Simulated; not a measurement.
# LiAlC3N3: a trial structure relaxed, part 3 of 4

Where does this trial cell of LiAlC3N3 go when cell and atoms are let free?

DFT PBE, scalar-relativistic, plane waves, PAW. The steps go on from the part before.

## (5) Spin check on a coarse mesh

Contents of input.yaml:

```yaml
crystal:
  lattice:
    - [0.0, 5.1830702489, 5.1830702489]
    - [5.1830702489, 0.0, 5.1830702489]
    - [5.1830702489, 5.1830702489, 0.0]
  atoms:
    - { symbol: Li, position: [0.25, 0.25, 0.25] }
    - { symbol: Li, position: [0.75, 0.75, 0.75] }
    - { symbol: Al, position: [0.0, 0.0, 0.0] }
    - { symbol: Al, position: [0.5, 0.5, 0.5] }
    - { symbol: C, position: [0.8016382785, 0.1983617215, 0.1983617215], spin: 1.0 }
    - { symbol: C, position: [0.1983617215, 0.8016382785, 0.1983617215], spin: 1.0 }
    - { symbol: C, position: [0.1983617215, 0.1983617215, 0.8016382785], spin: 1.0 }
    - { symbol: C, position: [0.1983617215, 0.8016382785, 0.8016382785], spin: 1.0 }
    - { symbol: C, position: [0.8016382785, 0.1983617215, 0.8016382785], spin: 1.0 }
    - { symbol: C, position: [0.8016382785, 0.8016382785, 0.1983617215], spin: 1.0 }
    - { symbol: "N", position: [0.6877188117, 0.3122811883, 0.3122811883], spin: 1.0 }
    - { symbol: "N", position: [0.3122811883, 0.6877188117, 0.3122811883], spin: 1.0 }
    - { symbol: "N", position: [0.3122811883, 0.3122811883, 0.6877188117], spin: 1.0 }
    - { symbol: "N", position: [0.3122811883, 0.6877188117, 0.6877188117], spin: 1.0 }
    - { symbol: "N", position: [0.6877188117, 0.3122811883, 0.6877188117], spin: 1.0 }
    - { symbol: "N", position: [0.6877188117, 0.6877188117, 0.3122811883], spin: 1.0 }
basis:
  ecutwfc: 420
kpoints:
  mp_grid: { grid: [4, 4, 4] }
hamiltonian:
  xc: pbe
scf:
  occupations: { method: gaussian, width: 0.1 }
  lower_state_search: "off"
output:
  forces: true
  stress: true
  eigenvalues: true
  populations: true
magnetization:
  spin_polarized: true
```

Command:

```sh
$ dft run input.yaml --threads 1 --pin off --max-ram 2560MiB --backend cpu --events-out ev --progress --plain --runs-dir out
```

Output:

```text
[... 54 lines left out ...]
SCF 1 converged in 16 iterations: F = -5291.269663 eV  dr2 = 5.18e-10
SCF converged after 16 iterations
Magnetization: -0.0001 μB (33.0000 up, 33.0000 down)
Absolute magnetization: 0.0001 μB (∫|ρ↑−ρ↓|, with the PAW one-centre terms)
Spin contamination: 0.0000 ħ² per cell (⟨S²⟩ above its minimum at these occupations)
Per-site moments (μB) at R_I (Å): [(-6.376832761516971e-6, 1.527845853510361), (-6.37683276162484e-6, 1.527845853510361), (-2.721807723349182e-7, 0.8482012582124708), (-2.380742358724226e-7, 0.8026918251669333), (-7.915286131717105e-7, 0.4871233942918459), (-7.915286131761452e-7, 0.4871233942918459), (-7.91528613169043e-7, 0.4871233942918459), (-7.915286131751889e-7, 0.4871233942918459), (-7.915286131842405e-7, 0.4871233942918459), (-7.915286131599248e-7, 0.4871233942918459), (-1.1750045702227653e-6, 0.4871233942918459), (-1.175004570216933e-6, 0.4871233942918459), (-1.1750045702471136e-6, 0.4871233942918459), (-1.1750045702183882e-6, 0.4871233942918459), (-1.1750045702429757e-6, 0.4871233942918459), (-1.1750045702398234e-6, 0.4871233942918459)]
Free energy (F): -5291.269663 eV
Harris-Foulkes:  -5291.269663 eV  (|F-HF|=1.29e-10)
Internal energy: -5291.234672 eV  (E = F + TS)
E sigma→0 (E₀):  -5291.252168 eV
Entropy (-TS):   -0.034991 eV (-2.187 meV/atom)
Fermi energy:    3.801667 eV
--- Per-component energies (eV) ---
  E_band       = -538.583666
  E_kinetic    = 1383.314647
  E_local      = -3939.787588  (includes V_loc(G=0)·N_el)
  E_nonlocal   = 403.867075
  E_hartree    = 1339.594978
  E_xc         = -733.540747
  E_vxc        = -877.846833  (∫ρ·V_xc dr)
  E_paw        = -2335.791274  (= ΣΔE_a)
  E_vpaw       = -187.321348  (= ΣTr[D̂ρ^β])
  E_aug_tail   = 0.000670  (compensation charges beyond the density's cutoff)
  E_ewald      = -1408.892433
  E_smearing   = -0.034991  (= −TS)
  E_closure    = 0.000000  (closes the sum)
  Σ components = -5291.269663   (vs F -5291.269663, Δ=0.00e0)
--- Forces (eV/Å), atoms counted from 1 ---
  atom   1  Li     0.00000000    -0.00000000     0.00000000
  atom   2  Li     0.00000000    -0.00000000     0.00000000
  atom   3  Al     0.00000000    -0.00000000    -0.00000000
  atom   4  Al     0.00000000     0.00000000    -0.00000000
  atom   5  C      0.00303581     0.00000000     0.00000000
  atom   6  C     -0.00000000     0.00303581     0.00000000
  atom   7  C      0.00000000    -0.00000000     0.00303581
  atom   8  C     -0.00303581    -0.00000000     0.00000000
  atom   9  C      0.00000000    -0.00303581    -0.00000000
  atom  10  C     -0.00000000     0.00000000    -0.00303581
  atom  11  N     -0.00309869    -0.00000000     0.00000000
  atom  12  N      0.00000000    -0.00309869    -0.00000000
  atom  13  N      0.00000000     0.00000000    -0.00309869
  atom  14  N      0.00309869     0.00000000    -0.00000000
  atom  15  N     -0.00000000     0.00309869    -0.00000000
  atom  16  N      0.00000000     0.00000000     0.00309869
  max |Σ_I F_I| component: 7.08e-18 eV/Å
--- Stress (GPa, compression-positive) ---
        0.038770       0.000000      -0.000000
        0.000000       0.038770       0.000000
       -0.000000      -0.000000       0.038770
  P = ⅓ Tr σ = 0.0388 GPa (0.388 kbar)
--- Band table (eV; the first three rows and the last of 16) ---
  k-point 0 ↑: bands = ["-46.7314", "-46.7314", "-16.4988", "-16.1262", "-16.1262", "-16.1262", "-15.9779", "-15.9779", "-8.7490", "-6.3731", "-6.2932", "-6.2932", "-6.2932", "-4.5718", "-4.5718", "-3.3440", "-3.3440", "-3.3440", "-3.3158", "-3.3158", "-3.3158", "-2.1160", "-2.1160", "-2.1160", "-2.0817", "-2.0817", "-2.0817", "-1.4683", "-1.4683", "-1.4683", "-1.0838", "-1.0838", "3.3007", "3.4703", "3.4703", "3.4703", "4.6430", "5.5615", "5.5615", "5.5615", "6.4139", "6.4139", "6.4139", "6.8948", "6.8948", "6.8948", "7.6942", "7.6942", "7.6942", "7.9957", "7.9957", "7.9957", "8.7358", "8.7358", "9.0450"]
  k-point 1 ↑: bands = ["-46.7314", "-46.7314", "-16.4739", "-16.1556", "-16.1152", "-16.1152", "-15.9898", "-15.9898", "-8.5900", "-7.1396", "-6.1619", "-6.1619", "-5.5404", "-4.8963", "-4.8963", "-3.7795", "-3.3243", "-3.3243", "-2.9601", "-2.9601", "-2.9350", "-2.3159", "-2.3159", "-2.2574", "-2.0861", "-2.0861", "-2.0088", "-1.5587", "-1.4637", "-1.4637", "-1.1238", "-1.1238", "3.5973", "3.6928", "3.8090", "3.8090", "4.8105", "5.2268", "5.5414", "5.5414", "6.2293", "6.2293", "6.5321", "6.6198", "6.8799", "6.8799", "7.1912", "7.1912", "7.2393", "7.6721", "7.6721", "7.7910", "9.2380", "9.6033", "9.6033"]
  k-point 2 ↑: bands = ["-46.7314", "-46.7314", "-16.4435", "-16.1908", "-16.1018", "-16.1018", "-16.0045", "-16.0045", "-8.3305", "-7.6227", "-5.9610", "-5.9610", "-5.2436", "-5.2436", "-5.0987", "-4.0917", "-3.1554", "-3.1554", "-2.6642", "-2.6642", "-2.6584", "-2.6584", "-2.5849", "-2.5632", "-2.0682", "-2.0682", "-1.8813", "-1.7041", "-1.4462", "-1.4462", "-1.1924", "-1.1924", "4.0107", "4.1724", "4.3663", "4.3663", "4.4376", "5.1052", "5.1052", "5.1501", "6.3774", "6.3774", "6.4282", "6.4769", "6.7820", "6.7820", "6.9547", "7.0276", "7.0276", "7.1642", "7.1642", "7.4557", "9.6679", "10.4312", "11.0353"]
  k-point 7 ↓: bands = ["-46.7314", "-46.7314", "-16.4279", "-16.1482", "-16.1298", "-16.1298", "-16.0213", "-15.9946", "-8.2726", "-7.4853", "-6.1772", "-6.1772", "-5.7402", "-5.0863", "-3.9277", "-3.9277", "-3.8526", "-3.2877", "-2.9865", "-2.9865", "-2.7447", "-2.2910", "-2.2910", "-2.2468", "-2.2252", "-1.8829", "-1.8829", "-1.8032", "-1.4764", "-1.4764", "-1.3544", "-1.1626", "3.9617", "3.9617", "4.8255", "4.8255", "4.8809", "5.3952", "5.5354", "5.6633", "5.6633", "5.9511", "5.9511", "5.9573", "6.1903", "6.2764", "6.9563", "6.9563", "7.1204", "7.3376", "7.4315", "7.4315", "9.5811", "10.4405", "10.5793"]
--- Löwdin populations: 16 sites ---
  site symbol       q [e]    m [muB]
     0     Li      2.3070    -0.0000
     1     Li      2.3070    -0.0000
     2     Al      2.3762    -0.0000
     3     Al      2.0523    -0.0000
     4      C      4.1226    -0.0000
     5      C      4.1226    -0.0000
     6      C      4.1226    -0.0000
     7      C      4.1226    -0.0000
     8      C      4.1226    -0.0000
     9      C      4.1226    -0.0000
    10      N      5.2655    -0.0000
    11      N      5.2655    -0.0000
    12      N      5.2655    -0.0000
    13      N      5.2655    -0.0000
    14      N      5.2655    -0.0000
    15      N      5.2655    -0.0000
  spilling = 0.009524 (of n_electrons = 66.000000)
```

Run time: 28 s. Hardware: 1 thread of Intel Xeon Platinum 8259CL at 2.50GHz (Skylake/Cascade Lake), shared host; peak memory 0.71 GiB.

Per atom:

| atom | Löwdin electrons |
| --- | --- |
| Li1 | 2.31 |
| Li2 | 2.31 |
| Al3 | 2.38 |
| Al4 | 2.05 |
| C5 | 4.12 |
| C6 | 4.12 |
| C7 | 4.12 |
| C8 | 4.12 |
| C9 | 4.12 |
| C10 | 4.12 |
| N11 | 5.27 |
| N12 | 5.27 |
| N13 | 5.27 |
| N14 | 5.27 |
| N15 | 5.27 |
| N16 | 5.27 |

The Löwdin counts miss 0.63 of the 66 electrons, which the atomic orbitals do not span, so they are no charges.

The same cell is solved with trial moments on C and N. The largest site moment that stays is 0.00 μB and the cell's total 0.00 μB. The workflow keeps spin only above 0.25 μB on a site, so the next run goes without spin.

(Continued in part 4 of 4.)
